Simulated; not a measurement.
Run this with the program's Python interface and show what comes out.

`bde_ch6alaso.py`:
```python
import dft as az


def energy(molecule, charge=0, unpaired=0):
    calc = molecule.calculation().basis(gaussian="def2-SVP").functional("hf")
    if charge:
        calc = calc.charge(charge)
    if unpaired:
        calc = calc.spin("collinear", total=unpaired)
    return calc.run(threads=1, pin="off").report["free_energy_ev"]

def without(molecule, index):
    rest = az.Crystal.molecule()
    for i, site in enumerate(molecule.cartesian_sites):
        if i != index:
            rest = rest.atom(site.symbol, site.position_ang)
    return rest


def main() -> None:
    geometry_ang = [
        ("O", (-2.0421, 0.7447, -0.5641)),
        ("Al", (-0.3221, 1.1744, -0.3058)),
        ("C", (1.0286, -0.2453, -0.562)),
        ("As", (0.8175, -1.7638, 0.658)),
        ("H", (-2.4116, 0.476, 0.2909)),
        ("H", (0.1198, 2.661, 0.1431)),
        ("H", (2.0893, 0.1843, -0.3338)),
        ("H", (1.0695, -0.5851, -1.6052)),
        ("H", (-0.7744, -1.8399, 0.3507)),
        ("H", (0.5084, -0.8573, 1.9312)),
    ]
    mol = az.Crystal.molecule()
    for symbol, xyz in geometry_ang:
        mol = mol.atom(symbol, xyz)

    whole = energy(mol, 0)
    hydrogen = energy(az.Crystal.molecule().atom("H", (0, 0, 0)), 0, 1)
    print(f"E(molecule) = {whole:.5f} eV, E(H) = {hydrogen:.5f} eV")
    for index in [4, 5, 7]:
        radical = energy(without(mol, index), 0, 1)
        print(f"H{index}: homolysis {96.485332 * (radical + hydrogen - whole):.1f} kJ/mol")
        anion = energy(without(mol, index), -1)
        print(f"H{index}: loss of a proton {96.485332 * (anion - whole):.1f} kJ/mol")


if __name__ == "__main__":
    main()
```

```console
$ python bde_ch6alaso.py
E(molecule) = -70529.64566 eV, E(H) = -13.58606 eV
H4: homolysis 350.6 kJ/mol
H4: loss of a proton 1670.3 kJ/mol
H5: homolysis 287.6 kJ/mol
H5: loss of a proton 1619.9 kJ/mol
H7: homolysis 361.1 kJ/mol
H7: loss of a proton 1691.0 kJ/mol
```

Reading the output:
- Total energies depend on the basis set; only differences at equal settings carry meaning.
- The geometry is a force-field or estimated start, not a minimum of this method, and the basis set is short of its limit. All parts are taken at fixed geometry, without zero-point energy.
- Hartree-Fock leaves correlation out, so bond, atomisation and ionisation energies come out well too low.
- Anions want diffuse functions, which this basis lacks.
- Wall time of the script: 32 s on 1 thread of Arm Neoverse V2 (shared host), peak memory 0.42 GiB.
